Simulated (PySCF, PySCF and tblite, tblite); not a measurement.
# 2-cyclohexen-1-amine (C₆H₁₁N): a path driven as pyramidal inversion, and NMR exchange, part 2 of 2

PySCF and tblite. Atoms count from 0.

## 8. Shieldings, saddle of leg 1: PBE0/pcSseg-1

Job settings and geometry (Å):

```
{"job": {"kind": "nmr", "xc": "PBE0", "basis": "pcSseg-1", "pop": false}, "charge": 0, "multiplicity": 1}
N     -2.226027     0.820860     0.475991
C     -1.022652     0.505121    -0.238779
C      0.127522     1.358923     0.235365
C      1.364553     0.919269     0.392612
C      1.791186    -0.485342     0.096545
C      0.732291    -1.228425    -0.713419
C     -0.647643    -0.983255    -0.115930
H     -2.222467     0.799524     1.474144
H     -3.062749     1.087050     0.006158
H     -1.207415     0.734313    -1.297097
H     -0.129612     2.383517     0.467275
H      2.138112     1.579474     0.763396
H      2.742925    -0.474455    -0.441555
H      1.966335    -1.004895     1.045253
H      0.744848    -0.867009    -1.744175
H      0.955300    -2.297449    -0.729251
H     -0.643622    -1.254600     0.941860
H     -1.400885    -1.592620    -0.618394
```

Standard output:

```text
coarse grid: 14400 points
cycle   1  E = -289.5017017282  dE =  9.144e-01  |g| = 4.728e-01  |ddm| = 3.755e+00
cycle   2  E = -289.4887182882  dE =  1.298e-02  |g| = 5.460e-01  |ddm| = 9.260e-01
cycle   3  E = -289.5594980186  dE = -7.078e-02  |g| = 3.519e-02  |ddm| = 5.211e-01
cycle   4  E = -289.5596914082  dE = -1.934e-04  |g| = 1.826e-02  |ddm| = 5.512e-02
cycle   5  E = -289.5597561727  dE = -6.476e-05  |g| = 8.638e-03  |ddm| = 2.329e-02
cycle   6  E = -289.5597739886  dE = -1.782e-05  |g| = 1.886e-03  |ddm| = 8.441e-03
cycle   7  E = -289.5597748325  dE = -8.439e-07  |g| = 3.221e-04  |ddm| = 1.771e-03
final grid: 137336 points
cycle   8  E = -289.6017351660  dE = -4.438e-05  |g| = 8.552e-03  |ddm| = 3.512e-02
cycle   9  E = -289.6017279744  dE =  7.192e-06  |g| = 1.024e-02  |ddm| = 1.758e-02
cycle  10  E = -289.6017539845  dE = -2.601e-05  |g| = 4.960e-04  |ddm| = 9.552e-03
cycle  11  E = -289.6017540255  dE = -4.094e-08  |g| = 2.602e-04  |ddm| = 7.270e-04
cycle  12  E = -289.6017540409  dE = -1.548e-08  |g| = 8.018e-05  |ddm| = 2.682e-04
cycle  13  E = -289.6017540424  dE = -1.474e-09  |g| = 2.425e-05  |ddm| = 8.905e-05
cycle  14  E = -289.6017540426  dE = -1.385e-10  |g| = 2.791e-06  |ddm| = 2.334e-05
converged SCF energy = -289.6017540426

GIAO shielding tensors (ppm)
atom      isotropic    diamagn.    paramagn.     s11        s22        s33       span
  0 N      239.276     316.382     -77.107    181.949    244.496    291.382    109.432
  1 C      135.415     243.044    -107.629    112.962    139.037    154.246     41.284
  2 C       41.001     252.691    -211.690    -66.054     57.637    131.421    197.475
  3 C       51.948     254.095    -202.147    -57.479     57.957    155.366    212.844
  4 C      157.310     247.158     -89.848    147.072    160.744    164.113     17.041
  5 C      160.016     247.187     -87.171    154.679    161.307    164.061      9.381
  6 C      145.454     246.278    -100.825    129.652    144.308    162.401     32.748
  7 H       31.603      31.949      -0.346     24.543     28.973     41.294     16.751
  8 H       30.405      31.038      -0.633     23.646     25.801     41.769     18.123
  9 H       28.353      30.699      -2.346     24.386     28.714     31.958      7.572
 10 H       25.696      31.395      -5.699     23.620     25.736     27.732      4.112
 11 H       25.760      30.372      -4.612     23.474     26.248     27.558      4.084
 12 H       29.727      28.958       0.768     25.263     27.592     36.325     11.062
 13 H       29.608      29.561       0.047     26.239     27.220     35.364      9.126
 14 H       30.128      30.823      -0.694     26.258     28.711     35.416      9.158
 15 H       29.940      29.655       0.285     24.746     28.194     36.879     12.132
 16 H       30.527      31.571      -1.044     27.248     30.358     33.974      6.726
 17 H       29.661      30.646      -0.984     25.729     28.826     34.430      8.701
```

Run time: 18 s. Hardware: 1 thread of Arm Neoverse V2, shared host; peak memory 0.82 GiB.

In short: HOMO -5.99 eV, LUMO 0.60 eV; dipole 0.39 D.

## 9. Shieldings, end: PBE0/pcSseg-1

Job settings and geometry (Å):

```
{"job": {"kind": "nmr", "xc": "PBE0", "basis": "pcSseg-1", "pop": false}, "charge": 0, "multiplicity": 1}
N     -2.318867     0.677708     0.362396
C     -1.060861     0.445663    -0.339472
C      0.056291     1.347069     0.124666
C      1.301157     0.944252     0.314954
C      1.765103    -0.456477     0.062272
C      0.740399    -1.241977    -0.752430
C     -0.656153    -1.020870    -0.183985
H     -2.191378     0.519742     1.357412
H     -2.617103     1.639980     0.240432
H     -1.259603     0.652817    -1.401594
H     -0.224819     2.375479     0.317255
H      2.051933     1.634389     0.677902
H      2.727194    -0.434951    -0.456391
H      1.932783    -0.949726     1.026251
H      0.763356    -0.900496    -1.789518
H      0.989149    -2.304813    -0.741705
H     -0.662927    -1.278358     0.877729
H     -1.388344    -1.652304    -0.687531
```

Standard output:

```text
coarse grid: 14400 points
cycle   1  E = -289.5119134732  dE =  8.816e-01  |g| = 4.613e-01  |ddm| = 3.736e+00
cycle   2  E = -289.5017871104  dE =  1.013e-02  |g| = 5.234e-01  |ddm| = 9.844e-01
cycle   3  E = -289.5675020055  dE = -6.571e-02  |g| = 4.090e-02  |ddm| = 5.286e-01
cycle   4  E = -289.5678067160  dE = -3.047e-04  |g| = 1.441e-02  |ddm| = 5.342e-02
cycle   5  E = -289.5678481959  dE = -4.148e-05  |g| = 6.072e-03  |ddm| = 1.880e-02
cycle   6  E = -289.5678565990  dE = -8.403e-06  |g| = 8.821e-04  |ddm| = 6.944e-03
final grid: 137336 points
cycle   7  E = -289.6095317683  dE = -4.582e-05  |g| = 9.356e-03  |ddm| = 3.760e-02
cycle   8  E = -289.6095223206  dE =  9.448e-06  |g| = 1.133e-02  |ddm| = 1.941e-02
cycle   9  E = -289.6095544402  dE = -3.212e-05  |g| = 4.809e-04  |ddm| = 1.075e-02
cycle  10  E = -289.6095544815  dE = -4.125e-08  |g| = 2.213e-04  |ddm| = 6.877e-04
cycle  11  E = -289.6095544919  dE = -1.040e-08  |g| = 8.131e-05  |ddm| = 2.344e-04
cycle  12  E = -289.6095544933  dE = -1.457e-09  |g| = 2.763e-05  |ddm| = 8.660e-05
cycle  13  E = -289.6095544935  dE = -1.839e-10  |g| = 2.912e-06  |ddm| = 2.669e-05
converged SCF energy = -289.6095544935

GIAO shielding tensors (ppm)
atom      isotropic    diamagn.    paramagn.     s11        s22        s33       span
  0 N      211.949     315.652    -103.703    177.425    211.464    246.959     69.534
  1 C      134.145     244.738    -110.593    118.974    129.793    153.668     34.694
  2 C       42.451     255.404    -212.953    -65.338     59.265    133.427    198.765
  3 C       52.801     254.330    -201.529    -55.271     57.094    156.580    211.851
  4 C      157.128     247.425     -90.298    147.024    160.478    163.880     16.856
  5 C      160.474     247.065     -86.591    157.396    160.467    163.561      6.165
  6 C      151.414     246.423     -95.009    139.231    153.094    161.916     22.685
  7 H       31.469      32.149      -0.680     25.256     30.169     38.981     13.726
  8 H       30.841      30.921      -0.080     24.105     27.650     40.769     16.664
  9 H       28.378      30.783      -2.405     24.359     28.150     32.624      8.264
 10 H       25.961      32.503      -6.542     23.983     25.894     28.006      4.023
 11 H       25.806      30.636      -4.829     23.481     26.434     27.505      4.024
 12 H       29.702      29.068       0.634     25.171     27.598     36.336     11.165
 13 H       29.641      29.748      -0.106     26.213     27.236     35.475      9.261
 14 H       30.152      30.722      -0.570     26.159     28.499     35.798      9.639
 15 H       29.903      29.597       0.305     24.803     28.065     36.840     12.037
 16 H       30.789      31.763      -0.974     27.119     30.469     34.780      7.661
 17 H       29.540      30.134      -0.593     25.047     28.401     35.173     10.125
```

Wall time 18 s (1 thread of Arm Neoverse V2, shared host); peak memory 0.82 GiB.

Key values: HOMO -6.66 eV, LUMO 0.52 eV; dipole 1.11 D.

## 10. The path in numbers

Job settings and geometry (Å):

```
{"job": {"smiles": "NC1C=CCCC1", "charge": 0, "mult": 1, "motion": "inversion", "what": "nitrogen", "atoms": [0], "drives": [{"terms": [["t", [8, 1, 7, 0], 0.3333333333333333], ["t", [1, 7, 8, 0], 0.3333333333333333], ["t", [7, 8, 1, 0], 0.3333333333333333]], "neg": true, "n": 8}], "study": "path", "level": {"kind": "nmr", "xc": "PBE0", "basis": "pcSseg-1"}, "fields": [250, 300, 700], "first": 2, "seed": 877, "kind": "path"}, "charge": 0, "multiplicity": 1}
N     -2.210938     1.002541     0.374047
C     -1.001432     0.579762    -0.320984
C      0.155044     1.399075     0.178045
C      1.375962     0.921526     0.347693
C      1.764701    -0.495716     0.057075
C      0.694188    -1.211885    -0.762279
C     -0.685829    -0.918522    -0.185757
H     -2.110496     0.841647     1.371501
H     -3.007641     0.462813     0.052567
H     -1.162086     0.815125    -1.383844
H     -0.083676     2.427971     0.403159
H      2.164043     1.558588     0.726253
H      2.720539    -0.512605    -0.472819
H      1.917584    -1.018134     1.008114
H      0.730137    -0.858407    -1.795053
H      0.883184    -2.287481    -0.767383
H     -0.703031    -1.192216     0.873354
H     -1.449016    -1.507765    -0.701135
```

Standard output:

```text
stationary points (kcal/mol above the start)
  n  kind          group   xTB      DFT    lowest mode
  0  minimum      C1       0.00     0.00     101.3
  1  saddle       C1       5.78     5.04    -762.8
  2  minimum      C1       0.14     0.09      95.5

GFN2-xTB energies: T/K, barrier G, reaction G (kcal/mol), k forward, k back (1/s)
 150.00     4.50     0.12   8.62e+05   1.29e+06
 200.00     4.46     0.11   5.51e+07   7.35e+07
 250.00     4.43     0.11   7.04e+08   8.77e+08
 298.15     4.39     0.11   3.76e+09   4.49e+09
 350.00     4.35     0.10    1.4e+10   1.61e+10
 400.00     4.32     0.10   3.63e+10    4.1e+10
 500.00     4.27     0.09   1.42e+11   1.55e+11

PBE0/pcSseg-1 + D3(BJ) energies: T/K, barrier G, reaction G (kcal/mol), k forward, k back (1/s)
 150.00     3.76     0.07   1.04e+07   1.32e+07
 200.00     3.72     0.07   3.57e+08   4.22e+08
 250.00     3.68     0.06   3.14e+09   3.55e+09
 298.15     3.65     0.06   1.32e+10   1.45e+10
 350.00     3.61     0.05   4.06e+10   4.38e+10
 400.00     3.58     0.05   9.24e+10   9.83e+10
 500.00     3.53     0.04   2.99e+11   3.12e+11
```

Barriers by level (kcal/mol; entropies in cal/(mol K)). Zero-point and thermal terms come from xTB in every row. ΔG‡ leaves symmetry out; the rate counts one path; effective ΔG‡, where given, is the barrier that would give that rate by Eyring's equation alone:

| level | ΔE‡ | with zero-point | ΔH‡ | ΔS‡ | ΔG‡ (298 K) | ΔE of reaction | k at 298 K (1/s) | effective ΔG‡ |
| --- | --- | --- | --- | --- | --- | --- | --- | --- |
| GFN2-xTB | 5.78 | 4.56 | 4.65 | 0.9 | 4.39 | 0.13 | 3.8e+09 | 4.39 |
| PBE0/pcSseg-1 + D3(BJ) | 5.04 | 3.82 | 3.91 | 0.9 | 3.65 | 0.09 | 1.3e+10 | 3.65 |

Sites that the driver pairs across this motion, and where their lines would merge (no couplings; faster rotations or exchange between molecules can average them sooner):

| nucleus | sites: shielding (ppm) | proton frequency (MHz) | spread (Hz) | coalescence (K) | lines at 298 K |
| --- | --- | --- | --- | --- | --- |
| $^{13}$C | C6: 144.8; C6 (end): 151.4 | 700 | 1171 | 91 | – |
| $^{13}$C | C2: 45.2; C2 (end): 42.5 | 700 | 478 | 88 | – |
| $^{13}$C | C3: 51.0; C3 (end): 52.8 | 700 | 317 | 86 | – |
| $^{1}$H | H10: 25.60; H10 (end): 25.96 | 700 | 253 | 85 | – |
| $^{1}$H | H17: 29.84; H17 (end): 29.54 | 700 | 211 | 85 | – |
| $^{13}$C | C5: 161.4; C5 (end): 160.5 | 700 | 162 | 84 | – |
| $^{13}$C | C1: 133.6; C1 (end): 134.1 | 700 | 97 | 82 | – |
| $^{1}$H | H11: 25.67; H11 (end): 25.81 | 700 | 95 | 82 | – |

Rows that set an atom against itself at the end compare its shielding in the two forms.

## 11. Outcome

This closing draws on all 2 parts.

| quantity | value |
| --- | --- |
| barrier (PBE0/pcSseg-1 + D3(BJ)) | ΔE‡ 5.0, ΔG‡(298 K) 3.6 kcal/mol |
| barrier (GFN2-xTB) | ΔE‡ 5.8 kcal/mol |
| rate at 298 K | 1.3e+10 s⁻¹ |
| end of the path | 0.1 kcal/mol from the start |
| stages that failed or stayed incomplete | 1 |

**Reading.** The barrier is 5.0 kcal/mol at the DFT level (xTB: 5.8); with thermal terms and the count of paths the DFT value gives a rate of 1.3e+10 s⁻¹ at 298 K. An error of 1.4 kcal/mol changes that rate tenfold. The moving atom is hydrogen and the barrier is narrow, so tunnelling, which is left out, should speed the exchange.
